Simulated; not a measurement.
# Si3WC2: one candidate of a structure search, part 2 of 2

Aim: relax a trial structure of Si3WC2 and see where it ends.

DFT PBE, scalar-relativistic, plane waves, PAW. Earlier steps stand in the parts before.

### Step 4. Relaxation on the finer mesh

The end of the coarse run is made exact in the group found at a tolerance of 0.06 Å and reduced to its primitive cell.

Contents of input.yaml:

```yaml
crystal:
  lattice:
    - [4.2591800052, 0.0, 0.0]
    - [-2.1295900026, 3.6885580838, 0.0]
    - [0.0, 0.0, 7.5084408862]
  atoms:
    - { symbol: Si, position: [0.0, 0.0, 0.5] }
    - { symbol: Si, position: [0.3333333333, 0.6666666667, 0.5] }
    - { symbol: Si, position: [0.6666666667, 0.3333333333, 0.5] }
    - { symbol: W, position: [0.0, 0.0, 0.0] }
    - { symbol: C, position: [0.0, 0.0, 0.2597464168] }
    - { symbol: C, position: [0.0, 0.0, 0.7402535832] }
basis:
  ecutwfc: 420
kpoints:
  mp_grid: { grid: [12, 12, 6] }
hamiltonian:
  xc: pbe
scf:
  occupations: { method: gaussian, width: 0.1 }
output:
  forces: true
  stress: true
  eigenvalues: true
relax:
  adjacent_minimum: "off"
  f_tol: 0.01
  max_steps: 80
  cell: { stress_tol: 0.05 }
```

Started as:

```bash
$ dft run input.yaml --threads 1 --pin off --max-ram 2560MiB --backend cpu --events-out ev --progress --plain --runs-dir out
```

The log of the run:

```text
Warning: RAYON_NUM_THREADS=1 ignored (pool sized by the plan → 1); use --threads N
Engine: dft, x86_64-unknown-linux-gnu
Pseudopotentials: kind: paw
Pseudopotential: Si, paw, valence charge 4, recommended cutoff 420 eV (normal), Si.paw
Pseudopotential: W, paw, valence charge 14, recommended cutoff 420 eV (normal), W.paw
Pseudopotential: C, paw, valence charge 4, recommended cutoff 420 eV (normal), C.paw
Functional definition: PBE
  parameter kappa = 0.804
  parameter beta = 0.06672455060314922
  exchange = pbe_x(kappa = kappa, mu = beta*pi^2/3)
  correlation = pbe_c(beta = beta)
Crystal: 6 atoms, lattice volume = 117.959 Å³
Basis set: ecut = 420 eV, 2311 PW (Γ), exchange–correlation on 60×60×108 points (8 copies of the dense FFT grid, shifted against one another)
Bands: 23, of which v1, the nominal top of the filled ones, is band 17 counted from 1 (16 counted from 0)
Symmetry: 24 space group operations
Space group: P6/mmm (ITA 191), of the structure as read, at distance tolerance 4.9e-5 Å
k-points: 76 of 864
Non-local potential: Si, projectors of the file, l = 0: 2, l = 1: 2, l = 2: 2
Non-local potential: W, projectors of the file, l = 0: 3, l = 1: 2, l = 2: 2, l = 3: 1
Non-local potential: C, projectors of the file, l = 0: 2, l = 1: 2, l = 2: 1
PAW form: soft (Blöchl's): semilocal exchange-correlation on the pseudo side does not see the compensation charge
PAW one-centre angular grid: Si, 110 points (default); XC on 64 Gauss nodes
PAW one-centre angular grid: W, 590 points (default); XC on 64 Gauss nodes
PAW one-centre angular grid: C, 110 points (default); XC on 64 Gauss nodes
Initial density: superposition of atomic densities (neutral atoms: chi_scale 0, normalization atom), corrected by the library's trained network
Initial wavefunctions: pseudopotential atomic-orbital guess
Functional: x = pbe(κ = 0.804, μ = 0.2195149727645171), c = pbe(β = 0.06672455060314922)
SCF iter   1: F=—  HF=-12781.659884 eV  |F-HF|=—  |Δ(HF+E_count)|=         —  Δρ=1.04e-2  dr2=1.57e-1  ethr=1.77e-3  ⟨swp⟩=6.0  Hψ=9416  notcnv=0
preconditioner: auto → Kerker (q_TF=auto, 2.217 Å⁻¹)  [metal: Δε(μ)=0.004 eV  Ē_g=6.331 eV  σ=0.100 eV  W_gap=0.02  n_scr=22 (ndim 8)  ℏωp=17.4 eV  f_vac=0.000  D(μ)=6.73/eV (n_scr^D=66)]
SCF iter   2: F=—  HF=-12781.640550 eV  |F-HF|=—  |Δ(HF+E_count)|=   1.93e-2  Δρ=4.09e-3  dr2=2.61e-2  ethr=4.62e-4  ⟨swp⟩=1.0  Hψ=2358  notcnv=0
SCF iter   3: F=—  HF=-12781.637262 eV  |F-HF|=—  |Δ(HF+E_count)|=   3.29e-3  Δρ=1.43e-3  dr2=5.55e-3  ethr=7.69e-5  ⟨swp⟩=2.4  Hψ=2704  notcnv=0
SCF iter   4: F=—  HF=-12781.637184 eV  |F-HF|=—  |Δ(HF+E_count)|=   7.88e-5  Δρ=4.83e-4  dr2=6.66e-4  ethr=1.63e-5  ⟨swp⟩=2.8  Hψ=2739  notcnv=0
SCF iter   5: F=—  HF=-12781.637247 eV  |F-HF|=—  |Δ(HF+E_count)|=   6.30e-5  Δρ=1.55e-4  dr2=5.91e-5  ethr=1.96e-6  ⟨swp⟩=2.0  Hψ=2126  notcnv=0
SCF iter   6: F=—  HF=-12781.637253 eV  |F-HF|=—  |Δ(HF+E_count)|=   6.50e-6  Δρ=1.88e-5  dr2=4.27e-7  ethr=1.74e-7  ⟨swp⟩=2.0  Hψ=2194  notcnv=0
SCF iter   7: F=-12781.637254 eV  HF=-12781.637254 eV  |F-HF|=3.16e-8  |Δ(HF+E_count)|=   5.44e-7  Δρ=5.15e-6  dr2=4.03e-8  ethr=2.94e-10  ⟨swp⟩=8.8  Hψ=9330  notcnv=0
SCF 1 converged in 7 iterations: F = -12781.637254 eV  dr2 = 4.03e-8
relax step   1: F+E_penalty+E_count = -12781.63725381 eV  Δ(F+E_penalty+E_count) = +0.000e0 eV  max|allowed force component| = 1.243e-2 eV/Å  Δτ_max = 0.0000 Å  P = +0.524 GPa  Ω = 117.959 Å³  (7 SCF iters, dr2 threshold 1.00e-7 eV, accepted)
Crystal: 6 atoms, lattice volume = 118.514 Å³
Initial density: handed on by an earlier stage of this run
Initial wavefunctions: those handed on with the density
iter 1 solved again at ethr=2.04e-5 eV; its pass at ethr=3.10e-3 eV (dr2=6.93e-3 eV) is discarded
SCF iter   1: F=—  HF=-12781.638896 eV  |F-HF|=—  |Δ(HF+E_count)|=         —  Δρ=1.10e-3  dr2=6.89e-3  ethr=2.04e-5  ⟨swp⟩=1.0  Hψ=8437  notcnv=0
preconditioner: auto → Kerker (q_TF=auto, 2.216 Å⁻¹)  [metal: Δε(μ)=0.005 eV  Ē_g=6.271 eV  σ=0.100 eV  W_gap=0.03  n_scr=22 (ndim 8)  ℏωp=17.4 eV  f_vac=0.000  D(μ)=7.08/eV (n_scr^D=66)]
SCF iter   2: F=—  HF=-12781.638546 eV  |F-HF|=—  |Δ(HF+E_count)|=   3.50e-4  Δρ=3.32e-4  dr2=6.10e-4  ethr=2.03e-5  ⟨swp⟩=1.0  Hψ=1748  notcnv=0
SCF iter   3: F=—  HF=-12781.638490 eV  |F-HF|=—  |Δ(HF+E_count)|=   5.62e-5  Δρ=1.13e-4  dr2=5.75e-5  ethr=1.79e-6  ⟨swp⟩=1.0  Hψ=1748  notcnv=0
SCF iter   4: F=—  HF=-12781.638482 eV  |F-HF|=—  |Δ(HF+E_count)|=   7.85e-6  Δρ=3.19e-5  dr2=2.33e-6  ethr=1.69e-7  ⟨swp⟩=2.2  Hψ=2678  notcnv=0
iter 5 did not close the SCF: its close was put off for the readings that it lacked (scf_convergence_deferred on its scf_iter line)
SCF iter   5: F=-12781.638483 eV  HF=-12781.638483 eV  |F-HF|=1.68e-8  |Δ(HF+E_count)|=   3.40e-7  Δρ=8.51e-6  dr2=2.08e-7  ethr=6.86e-9  ⟨swp⟩=2.1  Hψ=2171  notcnv=0
SCF iter   6: F=-12781.638483 eV  HF=-12781.638483 eV  |F-HF|=4.82e-10  |Δ(HF+E_count)|=   6.95e-8  Δρ=2.65e-6  dr2=1.67e-8  ethr=6.13e-10  ⟨swp⟩=2.6  Hψ=6143  notcnv=0
SCF 2 converged in 6 iterations: F = -12781.638483 eV  dr2 = 1.67e-8
relax step   2: F+E_penalty+E_count = -12781.63848284 eV  Δ(F+E_penalty+E_count) = -1.229e-3 eV  max|allowed force component| = 1.239e-3 eV/Å  Δτ_max = 0.0004 Å  P = +0.236 GPa  Ω = 118.514 Å³  energy of the carried Pulay correction = -3.470e-4 eV  (6 SCF iters, dr2 threshold 6.00e-7 eV, accepted)
Crystal: 6 atoms, lattice volume = 119.230 Å³
Basis set: ecut = 420 eV, 2323 PW (Γ), exchange–correlation on 60×60×108 points (8 copies of the dense FFT grid, shifted against one another)
iter 1 solved again at ethr=2.88e-5 eV; its pass at ethr=3.10e-3 eV (dr2=9.79e-3 eV) is discarded
SCF iter   1: F=—  HF=-12781.639501 eV  |F-HF|=—  |Δ(HF+E_count)|=         —  Δρ=1.21e-3  dr2=9.72e-3  ethr=2.88e-5  ⟨swp⟩=1.0  Hψ=8461  notcnv=0
preconditioner: auto → Kerker (q_TF=auto, 2.213 Å⁻¹)  [metal: Δε(μ)=0.004 eV  Ē_g=6.249 eV  σ=0.100 eV  W_gap=0.02  n_scr=22 (ndim 8)  ℏωp=17.3 eV  f_vac=0.000  D(μ)=7.19/eV (n_scr^D=66)]
SCF iter   2: F=—  HF=-12781.639033 eV  |F-HF|=—  |Δ(HF+E_count)|=   4.68e-4  Δρ=4.13e-4  dr2=1.01e-3  ethr=2.86e-5  ⟨swp⟩=1.0  Hψ=1748  notcnv=0
SCF iter   3: F=—  HF=-12781.638935 eV  |F-HF|=—  |Δ(HF+E_count)|=   9.85e-5  Δρ=1.36e-4  dr2=1.02e-4  ethr=2.96e-6  ⟨swp⟩=1.0  Hψ=1748  notcnv=0
SCF iter   4: F=—  HF=-12781.638920 eV  |F-HF|=—  |Δ(HF+E_count)|=   1.44e-5  Δρ=3.91e-5  dr2=3.40e-6  ethr=2.99e-7  ⟨swp⟩=2.3  Hψ=2650  notcnv=0
SCF iter   5: F=—  HF=-12781.638921 eV  |F-HF|=—  |Δ(HF+E_count)|=   5.42e-7  Δρ=1.15e-5  dr2=3.73e-7  ethr=9.99e-9  ⟨swp⟩=2.3  Hψ=2447  notcnv=0
SCF iter   6: F=-12781.638921 eV  HF=-12781.638921 eV  |F-HF|=4.06e-9  |Δ(HF+E_count)|=   6.74e-8  Δρ=3.82e-6  dr2=3.25e-8  ethr=9.88e-10  ⟨swp⟩=4.7  Hψ=6242  notcnv=0
SCF 3 converged in 6 iterations: F = -12781.638921 eV  dr2 = 3.25e-8
relax step   3: F+E_penalty+E_count = -12781.63892092 eV  Δ(F+E_penalty+E_count) = -4.381e-4 eV  max|allowed force component| = 1.928e-2 eV/Å  Δτ_max = 0.0000 Å  P = -0.011 GPa  Ω = 119.230 Å³  energy of the carried Pulay correction = -7.919e-4 eV  (6 SCF iters, dr2 threshold 3.36e-7 eV, accepted)
Crystal: 6 atoms, lattice volume = 119.277 Å³
iter 1 solved again at ethr=6.62e-8 eV; its pass at ethr=3.10e-3 eV (dr2=2.25e-5 eV) is discarded
SCF iter   1: F=—  HF=-12781.638915 eV  |F-HF|=—  |Δ(HF+E_count)|=         —  Δρ=8.08e-5  dr2=2.28e-5  ethr=6.62e-8  ⟨swp⟩=2.1  Hψ=9934  notcnv=0
preconditioner: auto → Kerker (q_TF=auto, 2.213 Å⁻¹)  [metal: Δε(μ)=0.000 eV  Ē_g=6.255 eV  σ=0.100 eV  W_gap=0.00  n_scr=22 (ndim 8)  ℏωp=17.3 eV  f_vac=0.000  D(μ)=7.20/eV (n_scr^D=66)]
SCF iter   2: F=—  HF=-12781.638910 eV  |F-HF|=—  |Δ(HF+E_count)|=   4.81e-6  Δρ=3.54e-5  dr2=2.88e-6  ethr=6.62e-8  ⟨swp⟩=1.0  Hψ=1748  notcnv=0
SCF iter   3: F=—  HF=-12781.638910 eV  |F-HF|=—  |Δ(HF+E_count)|=   5.73e-7  Δρ=1.05e-5  dr2=3.64e-7  ethr=8.48e-9  ⟨swp⟩=1.0  Hψ=1748  notcnv=0
SCF iter   4: F=—  HF=-12781.638909 eV  |F-HF|=—  |Δ(HF+E_count)|=   6.34e-8  Δρ=3.32e-6  dr2=3.04e-8  ethr=1.07e-9  ⟨swp⟩=2.1  Hψ=2638  notcnv=0
iter 5 did not close the SCF: its close was put off for the readings that it lacked (scf_convergence_deferred on its scf_iter line)
SCF iter   5: F=-12781.638909 eV  HF=-12781.638909 eV  |F-HF|=1.27e-11  |Δ(HF+E_count)|=  6.09e-10  Δρ=1.15e-6  dr2=3.41e-9  ethr=8.95e-11  ⟨swp⟩=2.1  Hψ=2165  notcnv=0
SCF iter   6: F=-12781.638909 eV  HF=-12781.638909 eV  |F-HF|=7.09e-11  |Δ(HF+E_count)|=  8.57e-10  Δρ=2.20e-7  dr2=8.57e-11  ethr=1.00e-11  ⟨swp⟩=2.8  Hψ=5757  notcnv=0
SCF 4 converged in 6 iterations: F = -12781.638909 eV  dr2 = 8.57e-11
relax step   4: F+E_penalty+E_count = -12781.63890948 eV  Δ(F+E_penalty+E_count) = +1.144e-5 eV  max|allowed force component| = 1.207e-2 eV/Å  Δτ_max = 0.0003 Å  P = -0.016 GPa  Ω = 119.277 Å³  energy of the carried Pulay correction = -8.214e-4 eV  (6 SCF iters, dr2 threshold 2.32e-8 eV, accepted)
Crystal: 6 atoms, lattice volume = 119.274 Å³
iter 1 solved again at ethr=9.21e-8 eV; its pass at ethr=3.10e-3 eV (dr2=3.13e-5 eV) is discarded
SCF iter   1: F=—  HF=-12781.638924 eV  |F-HF|=—  |Δ(HF+E_count)|=         —  Δρ=1.13e-4  dr2=3.29e-5  ethr=9.21e-8  ⟨swp⟩=1.0  Hψ=8453  notcnv=0
preconditioner: auto → Kerker (q_TF=auto, 2.213 Å⁻¹)  [metal: Δε(μ)=0.002 eV  Ē_g=6.258 eV  σ=0.100 eV  W_gap=0.01  n_scr=22 (ndim 8)  ℏωp=17.3 eV  f_vac=0.000  D(μ)=7.20/eV (n_scr^D=66)]
SCF iter   2: F=—  HF=-12781.638920 eV  |F-HF|=—  |Δ(HF+E_count)|=   4.43e-6  Δρ=5.06e-5  dr2=5.80e-6  ethr=9.21e-8  ⟨swp⟩=1.0  Hψ=1748  notcnv=0
SCF iter   3: F=—  HF=-12781.638919 eV  |F-HF|=—  |Δ(HF+E_count)|=   6.19e-7  Δρ=8.56e-6  dr2=1.34e-7  ethr=1.71e-8  ⟨swp⟩=2.0  Hψ=1960  notcnv=0
iter 4 did not close the SCF: its close was put off for the readings that it lacked (scf_convergence_deferred on its scf_iter line)
SCF iter   4: F=-12781.638919 eV  HF=-12781.638919 eV  |F-HF|=2.75e-9  |Δ(HF+E_count)|=   2.82e-9  Δρ=1.84e-6  dr2=6.96e-9  ethr=3.95e-10  ⟨swp⟩=2.3  Hψ=2521  notcnv=0
iter 5 did not close the SCF: its close was put off for the readings that it lacked (scf_convergence_deferred on its scf_iter line)
SCF iter   5: F=-12781.638919 eV  HF=-12781.638919 eV  |F-HF|=6.31e-10  |Δ(HF+E_count)|=  1.51e-10  Δρ=7.92e-7  dr2=1.29e-9  ethr=2.05e-11  ⟨swp⟩=2.4  Hψ=2510  notcnv=0
SCF iter   6: F=-12781.638919 eV  HF=-12781.638919 eV  |F-HF|=5.28e-11  |Δ(HF+E_count)|=  5.64e-11  Δρ=2.21e-7  dr2=1.71e-10  ethr=3.80e-12  ⟨swp⟩=2.3  Hψ=5246  notcnv=0
SCF 5 converged in 6 iterations: F = -12781.638919 eV  dr2 = 1.71e-10
relax step   5: F+E_penalty+E_count = -12781.63891900 eV  Δ(F+E_penalty+E_count) = -9.515e-6 eV  max|allowed force component| = 4.353e-4 eV/Å  Δτ_max = 0.0004 Å  P = -0.000 GPa  Ω = 119.274 Å³  energy of the carried Pulay correction = -8.191e-4 eV  (6 SCF iters, dr2 threshold 9.10e-9 eV, accepted)
Initial wavefunctions: pseudopotential atomic-orbital guess (no wavefunctions were taken with the density)
iter 1 solved again at ethr=3.80e-6 eV; its pass at ethr=3.10e-3 eV (dr2=1.29e-3 eV) is discarded
SCF iter   1: F=—  HF=-12781.639753 eV  |F-HF|=—  |Δ(HF+E_count)|=         —  Δρ=5.21e-5  dr2=2.83e-7  ethr=3.80e-6  ⟨swp⟩=2.4  Hψ=12982  notcnv=0
eigensolver tolerance schedule: the retry pair's looser diagonalisation over-reported the residual by 4574.11 of it (diagonalisation noise at an unbounded share of the residual, at the tolerance the schedule requests for it); recorded, not acted on — ethr = c·dr2/N_el stays at c = 1.0e-1
preconditioner: auto → Kerker (q_TF=auto, 2.213 Å⁻¹)  [metal: Δε(μ)=0.002 eV  Ē_g=6.257 eV  σ=0.100 eV  W_gap=0.01  n_scr=22 (ndim 8)  ℏωp=17.3 eV  f_vac=0.000  D(μ)=7.20/eV (n_scr^D=66)]
SCF iter   2: F=—  HF=-12781.639786 eV  |F-HF|=—  |Δ(HF+E_count)|=   3.35e-5  Δρ=2.67e-5  dr2=1.02e-7  ethr=8.31e-10  ⟨swp⟩=3.2  Hψ=3891  notcnv=0
SCF iter   3: F=—  HF=-12781.639797 eV  |F-HF|=—  |Δ(HF+E_count)|=   1.09e-5  Δρ=8.16e-6  dr2=6.04e-9  ethr=2.99e-10  ⟨swp⟩=2.2  Hψ=2531  notcnv=0
SCF iter   4: F=—  HF=-12781.639798 eV  |F-HF|=—  |Δ(HF+E_count)|=   1.03e-6  Δρ=8.29e-7  dr2=1.79e-10  ethr=1.78e-11  ⟨swp⟩=2.0  Hψ=2709  notcnv=0
iter 5 did not close the SCF: its close was put off for the readings that it lacked (scf_convergence_deferred on its scf_iter line)
SCF iter   5: F=-12781.639798 eV  HF=-12781.639798 eV  |F-HF|=2.18e-11  |Δ(HF+E_count)|=   5.55e-9  Δρ=1.22e-7  dr2=4.40e-11  ethr=1.00e-12  ⟨swp⟩=2.4  Hψ=2508  notcnv=0
SCF iter   6: F=-12781.639798 eV  HF=-12781.639798 eV  |F-HF|=1.82e-12  |Δ(HF+E_count)|=    0.00e0  Δρ=4.58e-8  dr2=5.76e-12  ethr=1.00e-12  ⟨swp⟩=3.1  Hψ=5970  notcnv=0
SCF 6 converged in 6 iterations: F = -12781.639798 eV  dr2 = 5.76e-12
relax step   6: F+E_penalty+E_count = -12781.63979799 eV  Δ(F+E_penalty+E_count) = -8.790e-4 eV  max|allowed force component| = 3.581e-4 eV/Å  Δτ_max = 0.0000 Å  P = +0.010 GPa  Ω = 119.274 Å³  stress off target by 1.03e-2 GPa  SCF on the basis re-selected at this cell (its energy is not comparable with the rows above)  (6 SCF iters)
basis re-selected at this cell: Δ(F+E_penalty+E_count) = -8.790e-4 eV, ΔP = +0.010 GPa vs the last step (what re-selecting the basis moved, of the pressure what is left beyond the Pulay correction that the steps carried, after the strain that the cell walked since its last selection, with what the two solves' SCF thresholds leave and, on support functions, any second-order correction that the steps lacked; it is no measure of the basis error at this ecutwfc). This SCF's stress stands 1.03e-2 GPa from its target on what of the cell is left free (relax.cell.stress_tol is 5.00e-2 GPa) and its largest allowed force component is 3.58e-4 eV/Å (relax.f_tol is 1.00e-2 eV/Å): within both
SCF converged after 6 iterations
Free energy (F): -12781.639798 eV
Harris-Foulkes:  -12781.639798 eV  (|F-HF|=1.82e-12)
Internal energy: -12781.603799 eV  (E = F + TS)
E sigma→0 (E₀):  -12781.621798 eV
Entropy (-TS):   -0.035999 eV (-6.000 meV/atom)
Fermi energy:    6.004835 eV
--- Per-component energies (eV) ---
  E_band       = -302.209894
  E_kinetic    = 733.824602
  E_local      = -1874.745045  (includes V_loc(G=0)·N_el)
  E_nonlocal   = 135.915304
  E_hartree    = 666.576680
  E_xc         = -521.195530
  E_vxc        = -487.838244  (∫ρ·V_xc dr)
  E_paw        = -10296.580683  (= ΣΔE_a)
  E_vpaw       = -142.519912  (= ΣTr[D̂ρ^β])
  E_aug_tail   = -0.000018  (compensation charges beyond the density's cutoff)
  E_ewald      = -1625.399108
  E_smearing   = -0.035999  (= −TS)
  E_closure    = 0.000000  (closes the sum)
  Σ components = -12781.639798   (vs F -12781.639798, Δ=0.00e0)
--- Forces (eV/Å), atoms counted from 1 ---
  atom   1  Si     0.00000000     0.00000000     0.00000000
  atom   2  Si    -0.00000000     0.00000000    -0.00000000
  atom   3  Si    -0.00000000    -0.00000000     0.00000000
  atom   4  W      0.00000000    -0.00000000     0.00000000
  atom   5  C      0.00000000     0.00000000     0.00035806
  atom   6  C      0.00000000    -0.00000000    -0.00035806
  max |Σ_I F_I| component: 1.11e-16 eV/Å
--- Stress (GPa, compression-positive) ---
        0.010261      -0.000000       0.000000
       -0.000000       0.010261      -0.000000
        0.000000      -0.000000       0.008363
  P = ⅓ Tr σ = 0.0096 GPa (0.096 kbar)
--- Band table (eV; the first three rows and the last of 76) ---
  k-point 0: bands = ["-68.2473", "-32.5809", "-32.5809", "-32.2539", "-8.0499", "-4.2077", "-3.1352", "0.9262", "1.8873", "1.8873", "2.7124", "2.7124", "3.6811", "3.9292", "3.9292", "3.9361", "4.3990", "5.4060", "6.0506", "6.0506", "7.6990", "7.6990", "8.5743"]
  k-point 1: bands = ["-68.2473", "-32.5809", "-32.5809", "-32.2539", "-8.0343", "-4.4571", "-2.7877", "0.8717", "1.8502", "1.8502", "2.7130", "2.7130", "3.3898", "3.9890", "4.1008", "4.1008", "4.3993", "5.4252", "6.0472", "6.0472", "7.0545", "7.0545", "8.9194"]
  k-point 2: bands = ["-68.2473", "-32.5809", "-32.5809", "-32.2539", "-8.0018", "-4.7815", "-2.2281", "0.7137", "1.7840", "1.7840", "2.7142", "2.7142", "3.0074", "3.8971", "4.4000", "4.5613", "4.5613", "5.5434", "6.0404", "6.0404", "6.1407", "6.1407", "9.5492"]
  k-point 75: bands = ["-68.2472", "-32.5852", "-32.5852", "-32.2532", "-6.1428", "-4.5791", "-3.6331", "-3.6331", "0.3440", "0.9064", "3.2878", "3.2878", "3.8711", "3.8711", "4.8276", "6.1598", "6.1598", "6.3254", "6.3254", "6.8651", "8.3429", "8.3429", "9.7545"]
--- Relaxed structure (5 steps of the walk, 5 accepted, 1 SCFs on fresh bases) ---
  F+E_penalty+E_count = -12781.63979799 eV   max|allowed force component| = 3.581e-4 eV/Å   (the final SCF, on the basis selected at the relaxed cell)
  cell:  # Å, volume = 119.2737 Å³
    - [4.282475694747651, 2.6761410556223404e-33, 4.4602350927039045e-33]
    - [-2.1412378473738256, 3.7087327427408794, 3.8499591406238074e-19]
    - [7.862877711486144e-33, 7.836989404787288e-19, 7.509726879617231]
  atoms:
    - { symbol: Si, position: [6.018531076210112e-36, -7.222237291452134e-35, 0.49999999999999994] }
    - { symbol: Si, position: [0.3333333333333333, 0.6666666666666667, 0.49999999999999994] }
    - { symbol: Si, position: [0.6666666666666666, 0.33333333333333326, 0.49999999999999994] }
    - { symbol: W, position: [-1.215618181888612e-35, 1.2257114848490166e-34, 0.0] }
    - { symbol: C, position: [2.578791124079503e-21, 5.157582248158669e-21, 0.2598833453608835] }
    - { symbol: C, position: [-2.5787911240793465e-21, -5.157582248158934e-21, 0.7401166546391165] }
```

Run time: 2.7 min. Hardware: 1 thread of Intel Xeon at 2.50GHz (Skylake/Cascade Lake), shared host; peak memory 0.51 GiB.

The steps of the relaxation:

| step | energy from step 1 (eV/cell) | largest force component (eV/Å) | pressure (GPa) | volume (Å³) |
| --- | --- | --- | --- | --- |
| 1 | 0.0000 | 0.0124 | 0.52 | 117.96 |
| 2 | -0.0012 | 0.0012 | 0.24 | 118.51 |
| 3 | -0.0017 | 0.0193 | -0.01 | 119.23 |
| 4 | -0.0017 | 0.0121 | -0.02 | 119.28 |
| 5 | -0.0017 | 0.0004 | 0.00 | 119.27 |
| 6 | -0.0025 | 0.0004 | 0.01 | 119.27 |

Step 1 is the start. Step 6 repeats the geometry before it on a plane-wave basis chosen anew for that cell, so its energy need not be comparable with the rows above.

|  | before | after | change |
| --- | --- | --- | --- |
| a (Å) | 4.259 | 4.282 | +0.5 % |
| b (Å) | 4.259 | 4.282 | +0.5 % |
| c (Å) | 7.508 | 7.510 | 0.0 % |
| volume (Å³/atom) | 19.66 | 19.88 | +1.1 % |
| shortest distance (Å) | 1.804 | 1.803 | 0.0 % |
| space group (0.01 Å) | P6/mmm | P6/mmm | same |

Forces and stress were held to the start's 24 operations: a distortion of lower symmetry was not tested.

### Step 5. Changed: dispersion d4

Contents of input.yaml:

```yaml
crystal:
  lattice:
    - [4.2824756947, 0.0, 0.0]
    - [-2.1412378474, 3.7087327427, 0.0]
    - [0.0, 0.0, 7.5097268796]
  atoms:
    - { symbol: Si, position: [0.0, 0.0, 0.5] }
    - { symbol: Si, position: [0.3333333333, 0.6666666667, 0.5] }
    - { symbol: Si, position: [0.6666666667, 0.3333333333, 0.5] }
    - { symbol: W, position: [0.0, 0.0, 0.0] }
    - { symbol: C, position: [0.0, 0.0, 0.2598833454] }
    - { symbol: C, position: [0.0, 0.0, 0.7401166546] }
basis:
  ecutwfc: 420
kpoints:
  mp_grid: { grid: [12, 12, 6] }
hamiltonian:
  xc: pbe
  dispersion: d4
scf:
  occupations: { method: gaussian, width: 0.1 }
output:
  forces: true
  eigenvalues: true
  stress: true
```

Started as:

```bash
$ dft run input.yaml --threads 1 --pin off --max-ram 2560MiB --backend cpu --events-out ev --progress --plain --runs-dir out
```

The log of the run, cut to the lines that bear on the results:

```text
Warning: RAYON_NUM_THREADS=1 ignored (pool sized by the plan → 1); use --threads N
[...]
[... 5 set-up lines as earlier in the session ...]
[...]
Crystal: 6 atoms, lattice volume = 119.274 Å³
Basis set: ecut = 420 eV, 2323 PW (Γ), exchange–correlation on 60×60×108 points (8 copies of the dense FFT grid, shifted against one another)
Bands: 23, of which v1, the nominal top of the filled ones, is band 17 counted from 1 (16 counted from 0)
[... 2 set-up lines as earlier in the session ...]
k-points: 76 of 864
[...]
SCF iter   7: F=-12783.404210 eV  HF=-12783.404210 eV  |F-HF|=3.14e-8  |Δ(HF+E_count)|=   6.06e-7  Δρ=5.20e-6  dr2=4.01e-8  ethr=2.94e-10  ⟨swp⟩=8.8  Hψ=9342  notcnv=0
[...]
SCF converged after 7 iterations
Free energy (F): -12783.404210 eV
[...]
E sigma→0 (E₀):  -12783.386210 eV
Entropy (-TS):   -0.036000 eV (-6.000 meV/atom)
Fermi energy:    6.004857 eV
[...]
--- Forces (eV/Å), atoms counted from 1 ---
  atom   1  Si     0.00000000     0.00000000     0.00000000
  atom   2  Si     0.00000000     0.00000000     0.00000000
  atom   3  Si    -0.00000000    -0.00000000     0.00000000
  atom   4  W      0.00000000     0.00000000     0.00000000
  atom   5  C      0.00000000     0.00000000     0.01970332
  atom   6  C      0.00000000    -0.00000000    -0.01970332
[...]
--- Stress (GPa, compression-positive) ---
       -2.408656       0.000000       0.000000
        0.000000      -2.408656      -0.000000
        0.000000      -0.000000      -2.160634
  P = ⅓ Tr σ = -2.3260 GPa (-23.260 kbar)
--- Band table (eV; the first three rows and the last of 76) ---
[... band rows left out ...]
[...]
```

Wall time 25 s (1 thread of Intel Xeon at 2.50GHz (Skylake/Cascade Lake), shared host); peak memory 0.48 GiB.

```csv
run,ending,energy change,pressure (GPa),gap (eV),force (eV/Å),cycles,time
step 4,converged,0,0.0,0.00,0.00,-,2.7 min
variant,converged,-294.1 meV/atom (offset of the dispersion model),-2.3,0.00,0.02,7,25 s
```

Changing the dispersion term moves the energy by -294.1 meV/atom, and the pressure goes from 0.0 to -2.3 GPa. The dispersion term adds attraction between atoms and pulls the pressure down.

### Step 6. Summary of results

This closing draws on all 2 parts. Changes of volume or cell count from the first structure of part 1.

| quantity | value |
| --- | --- |
| symmetry at the end (tolerance 0.05 Å) | space group P6/mmm (No. 191) |
| conventional cell | a = 4.282 Å, b = 4.282 Å, c = 7.510 Å, α = 90.00°, β = 90.00°, γ = 120.00° |
| volume | 19.88 Å³/atom |
| energy over the elements | +2.09 eV/atom |
| gap on the mesh | none (metal) |

**Reading.** The space group P6/mmm (No. 191) is kept, and the volume per atom grows by 16.9 % from the first guess. The formation energy is positive, so the separate elements lie lower. No finished test with a distortion of lower symmetry is shown, so the end may be a saddle point. Spin-orbit coupling is left out for W.
